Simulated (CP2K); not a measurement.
# GeCNClF (SMILES N#[C][Ge]([F])[Cl]): PM3

What is the energy change on altering one bond length of GeCNClF at PM3? 

Program for the calculation: CP2K 2026.2.

2 further runs of the same task are left out: 2 set aside as unsound or not needed.

### 1 The molecule

The species is GeCNClF (5 atoms), meant as a doublet with charge 0. As SMILES, `N#[C][Ge]([F])[Cl]`. The shape is that of a PBE0-D4/def2-TZVP optimisation.

Bond lengths: N1–C2 1.153 Å, C2–Ge3 1.929 Å, Ge3–F4 1.725 Å, Ge3–Cl5 2.128 Å. Angles: N1–C2–Ge3 173.2°, C2–Ge3–F4 104.9°, C2–Ge3–Cl5 108.6°, F4–Ge3–Cl5 108.1°.

### 2 Energy and forces at PM3

Input file molecule.xyz:

```xyz
5

N      1.169800    -1.332900     1.557000
C      0.647700    -0.755000     0.707300
Ge    -0.063200     0.127200    -0.853400
F     -1.722100    -0.343000    -0.913400
Cl     0.017500     2.230100    -0.539000
```

Input file gas.inp:

```
&GLOBAL
   PROJECT_NAME gas
   RUN_TYPE ENERGY_FORCE
   PRINT_LEVEL MEDIUM
&END GLOBAL
&FORCE_EVAL
   METHOD Quickstep
   &DFT
      CHARGE 0
      MULTIPLICITY 2
      UKS T
      &QS
         METHOD PM3
         EPS_DEFAULT 1.0E-10
         &SE
            &COULOMB
               CUTOFF [angstrom] 50
               RC_RANGE [angstrom] 0
            &END COULOMB
            &EXCHANGE
               CUTOFF [angstrom] 50
               RC_RANGE [angstrom] 0
            &END EXCHANGE
         &END SE
      &END QS
      &POISSON
         PERIODIC NONE
         POISSON_SOLVER ANALYTIC
      &END POISSON
      &SCF
         SCF_GUESS ATOMIC
         EPS_SCF 1.0E-07
         MAX_SCF 40
         &OT ON
            MINIMIZER DIIS
            PRECONDITIONER FULL_SINGLE_INVERSE
         &END OT
         &OUTER_SCF
            EPS_SCF 1.0E-07
            MAX_SCF 8
         &END OUTER_SCF
      &END SCF
      &PRINT
         &MOMENTS
            PERIODIC F
            REFERENCE COM
            MAX_MOMENT 1
         &END MOMENTS
         &MO_CUBES
            NLUMO 1
            NHOMO -1
            WRITE_CUBE F
         &END MO_CUBES
         &HIRSHFELD OFF
         &END HIRSHFELD
      &END PRINT
   &END DFT
   &SUBSYS
      &CELL
         ABC [angstrom] 18.9 19.6 18.5
         PERIODIC NONE
      &END CELL
      &TOPOLOGY
         COORD_FILE_NAME molecule.xyz
         COORD_FILE_FORMAT XYZ
         &CENTER_COORDINATES
         &END CENTER_COORDINATES
      &END TOPOLOGY
   &END SUBSYS
   &PRINT
      &FORCES ON
      &END FORCES
   &END PRINT
&END FORCE_EVAL
```

Launch:

```bash
$ OMP_NUM_THREADS=1 cp2k.psmp -i gas.inp > gas.out 2>&1
```

The log of the run:

```text
CP2K| version string:                                       CP2K version 2026.2
 CP2K| Input file name                                                   gas.inp

 GLOBAL| Basis set file name                                           BASIS_SET
 GLOBAL| Potential file name                                           POTENTIAL
 GLOBAL| Coordinate file name                                       molecule.xyz
 GLOBAL| Method name                                                        CP2K
 GLOBAL| Project name                                                        gas
 GLOBAL| Run type                                                   ENERGY_FORCE
 GLOBAL| FFT library                                                       FFTW3
 GLOBAL| Diagonalization library                                       ScaLAPACK
 GLOBAL| Global print level                                               MEDIUM
 GLOBAL| Total number of message passing processes                             1
 GLOBAL| Number of threads for this process                                    1
 GLOBAL| CPU model name                                                  UNKNOWN

 CELL| Volume [angstrom^3]:                                          6853.140000
 CELL| Vector a [angstrom]:      18.900     0.000     0.000   |a| =    18.900000
 CELL| Vector b [angstrom]:       0.000    19.600     0.000   |b| =    19.600000
 CELL| Vector c [angstrom]:       0.000     0.000    18.500   |c| =    18.500000
 CELL| Angle (b,c), alpha [degree]:                                    90.000000
 CELL| Angle (a,c), beta  [degree]:                                    90.000000
 CELL| Angle (a,b), gamma [degree]:                                    90.000000
 CELL| Numerically orthorhombic:                                             YES
 CELL| Periodicity                                                          NONE

 GENERATE|  Preliminary Number of Bonds generated:                             0
 GENERATE|  Achieved consistency in connectivity generation.

                                   2008 - 2015

 SEMIEMPIRICAL|                             Coulomb Integral cutoff/taper values
 SEMIEMPIRICAL| Cutoff [a.u.]                                             94.486
 SEMIEMPIRICAL| Taper  [a.u.]                                             94.486
 SEMIEMPIRICAL| Range  [a.u.]                                              0.000

 SEMIEMPIRICAL|                            Exchange Integral cutoff/taper values
 SEMIEMPIRICAL| Cutoff [a.u.]                                             94.486
 SEMIEMPIRICAL| Taper  [a.u.]                                             94.486
 SEMIEMPIRICAL| Range  [a.u.]                                              0.000

 ATOMIC KIND INFORMATION

  1. Atomic kind: N                                     Number of atoms:       1

     Orbital Basis Set                                           Nitrogen_STO-6G

       Number of orbital shell sets:                                           2
       Number of orbital shells:                                               2
       Number of primitive Cartesian functions:                               12
       Number of Cartesian basis functions:                                    4
       Number of spherical basis functions:                                    4
       Norm type:                                                              2

     AE Potential information for                                       Nitrogen
       Gaussian exponent of the core charge distribution:               3.555556
       Electronic configuration (s p d ...):                       2   3   0   0

  2. Atomic kind: C                                     Number of atoms:       1

     Orbital Basis Set                                             Carbon_STO-6G

       Number of orbital shell sets:                                           2
       Number of orbital shells:                                               2
       Number of primitive Cartesian functions:                               12
       Number of Cartesian basis functions:                                    4
       Number of spherical basis functions:                                    4
       Norm type:                                                              2

     AE Potential information for                                         Carbon
       Gaussian exponent of the core charge distribution:               3.373250
       Electronic configuration (s p d ...):                       2   2   0   0

  3. Atomic kind: Ge                                    Number of atoms:       1

     Orbital Basis Set                                          Germanium_STO-6G

       Number of orbital shell sets:                                           2
       Number of orbital shells:                                               2
       Number of primitive Cartesian functions:                               12
       Number of Cartesian basis functions:                                    4
       Number of spherical basis functions:                                    4
       Norm type:                                                              2

     AE Potential information for                                      Germanium
       Gaussian exponent of the core charge distribution:               1.343725
       Electronic configuration (s p d ...):                       2   2   0   0

  4. Atomic kind: F                                     Number of atoms:       1

     Orbital Basis Set                                           Fluorine_STO-6G

[... 113 lines left out ...]

  Step     Update method      Time    Convergence         Total energy    Change
  ------------------------------------------------------------------------------
     1 OT DIIS     0.80E-01    0.0     0.18663693       -37.4251805751 -3.74E+01
     2 OT DIIS     0.80E-01    0.0     0.14153515       -38.6279237608 -1.20E+00
     3 OT DIIS     0.80E-01    0.0     0.11196303       -39.3450756833 -7.17E-01
[... 36 lines of this table left out ...]
    40 OT DIIS     0.80E-01    0.0     0.00118676       -41.3838555080 -5.31E-04

  Leaving inner SCF loop after reaching    40 steps.

  Core-core repulsion energy [eV]:                           1344.94190996620569
  Core Hamiltonian energy [eV]:                             -1833.14779178807794
  Two-electron integral energy [eV]:                        -1275.81219173906356
  Electronic energy [eV]:                                   -2471.05388765760972

  Total energy [eV]:                                        -1126.11197769140404

  Atomic reference energy [eV]:                              1123.83940484555956
  Heat of formation [kcal/mol]:                               -52.40677896525214

  outer SCF iter =    1 RMS gradient =   0.12E-02 energy =        -41.3838555080

  ----------------------------------- OT ---------------------------------------
  Minimizer      : DIIS                : direct inversion
                                         in the iterative subspace
                                         using   7 DIIS vectors
                                         safer DIIS on
  Preconditioner : FULL_SINGLE_INVERSE : inversion of
                                         H + eS - 2*(Sc)(c^T*H*c+const)(Sc)^T
  Precond_solver : DEFAULT
  stepsize       :    0.08000000                  energy_gap     :    0.08000000
  eps_taylor     :   0.10000E-15                  max_taylor     :             4
  ----------------------------------- OT ---------------------------------------

  Step     Update method      Time    Convergence         Total energy    Change
  ------------------------------------------------------------------------------
     1 OT DIIS     0.80E-01    0.0     0.00241177       -41.3843190935 -4.64E-04
     2 OT DIIS     0.80E-01    0.0     0.00210474       -41.3845534543 -2.34E-04
     3 OT DIIS     0.80E-01    0.0     0.00132352       -41.3851873164 -6.34E-04
[... 31 lines of this table left out ...]
    35 OT DIIS     0.80E-01    0.0     0.00000010       -41.3857752194 -2.18E-12

  *** SCF run converged in    35 steps ***

  Core-core repulsion energy [eV]:                           1344.94190996620569
  Core Hamiltonian energy [eV]:                             -1833.21737464065541
  Two-electron integral energy [eV]:                        -1275.77750204364565
  Electronic energy [eV]:                                   -2471.10612566247846

  Total energy [eV]:                                        -1126.16421569627278

  Atomic reference energy [eV]:                              1123.83940484555956
  Heat of formation [kcal/mol]:                               -53.61141607061510

  outer SCF iter =    2 RMS gradient =   0.96E-07 energy =        -41.3857752194
  outer SCF loop converged in   2 iterations or   75 steps

 POPULATION ANALYSIS

 # Atom  Element  Kind  Atomic population (alpha,beta)   Net charge  Spin moment
      1     N        1           2.547762     2.492545    -0.040307     0.055217
      2     C        2           2.154106     2.198009    -0.352115    -0.043904
      3     Ge       3           2.059105     1.157689     0.783207     0.901416
      4     F        4           3.644238     3.609221    -0.253459     0.035016
      5     Cl       5           3.594790     3.542536    -0.137326     0.052254
 # Total charge and spin        14.000000    13.000000    -0.000000

 SE_DIPOLE| Dipole type                                             non-periodic
 SE_DIPOLE| Moment [a.u.]          -0.06799242      -0.26571469       1.08805759
 SE_DIPOLE| Moment [Debye]         -0.17281948      -0.67537930       2.76556627
 SE_DIPOLE| Derivative [a.u.]       0.00000000       0.00000000       0.00000000

 *** WARNING in qs_scf_post_se.F:140 :: Printing of MO cube files not ***
 *** implemented for Semi-Empirical method.                           ***

 ENERGY| Total FORCE_EVAL ( QS ) energy [hartree]            -41.385775219403179

 FORCES| Atomic forces [hartree/bohr]
 FORCES|   Atom     x               y               z               |f|
 FORCES|      1  3.60496879E-03 -5.85634534E-03  1.30885467E-02   1.47852168E-02
 FORCES|      2 -6.45734703E-03  1.57718198E-02 -3.93190831E-02   4.28536805E-02
 FORCES|      3 -9.18006096E-03 -1.26112898E-02  3.66224146E-02   3.98060221E-02
 FORCES|      4  1.12787220E-02  4.30780929E-03 -6.22207360E-03   1.35823780E-02
 FORCES|      5  7.53717174E-04 -1.61199397E-03 -4.16980450E-03   4.53363912E-03
 FORCES| Sum     2.22044605E-16  0.00000000E+00 -2.77555756E-17
 FORCES| Total atomic force                                       2.23772605E-16

 MEMORY| Estimated peak process memory [MiB]                                 139

 -------------------------------------------------------------------------------
 ----                             MULTIGRID INFO                            ----
 -------------------------------------------------------------------------------
 total grid count     :          3660              cutoff [a.u.]            1.00

 -------------------------------------------------------------------------------
 -                                                                             -
 -                                T I M I N G                                  -
 -                                                                             -
 -------------------------------------------------------------------------------
 SUBROUTINE                       CALLS  ASD         SELF TIME        TOTAL TIME
                                MAXIMUM       AVERAGE  MAXIMUM  AVERAGE  MAXIMUM
 CP2K                                 1  1.0    0.002    0.002    0.802    0.802
 qs_forces                            1  2.0    0.000    0.000    0.794    0.794
 qs_energies                          1  3.0    0.000    0.000    0.793    0.793
 scf_env_do_scf                       1  4.0    0.000    0.000    0.790    0.790
 scf_env_do_scf_inner_loop           75  5.0    0.003    0.003    0.775    0.775
 qs_scf_new_mos                      75  6.0    0.000    0.000    0.715    0.715
 qs_scf_loop_do_ot                   75  7.0    0.000    0.000    0.715    0.715
 ot_scf_mini                         75  8.0    0.001    0.001    0.683    0.683
 dbcsr_multiply_generic            3106 11.2    0.040    0.040    0.616    0.616
 ot_mini                             75  9.0    0.000    0.000    0.482    0.482
 qs_ot_get_derivative               150 10.0    0.000    0.000    0.405    0.405
 make_m2s                          6212 12.2    0.019    0.019    0.263    0.263
 multiply_cannon                   3106 12.2    0.105    0.105    0.168    0.168
 qs_ot_get_derivative_diag           78 11.0    0.001    0.001    0.163    0.163
 qs_ot_get_derivative_taylor         72 11.0    0.001    0.001    0.148    0.148
 -------------------------------------------------------------------------------

 -------------------------------------------------------------------------------
```

Run time: 1 s. Hardware: 1 thread of Arm Neoverse V2, shared host.

[end of part 1 of 2]
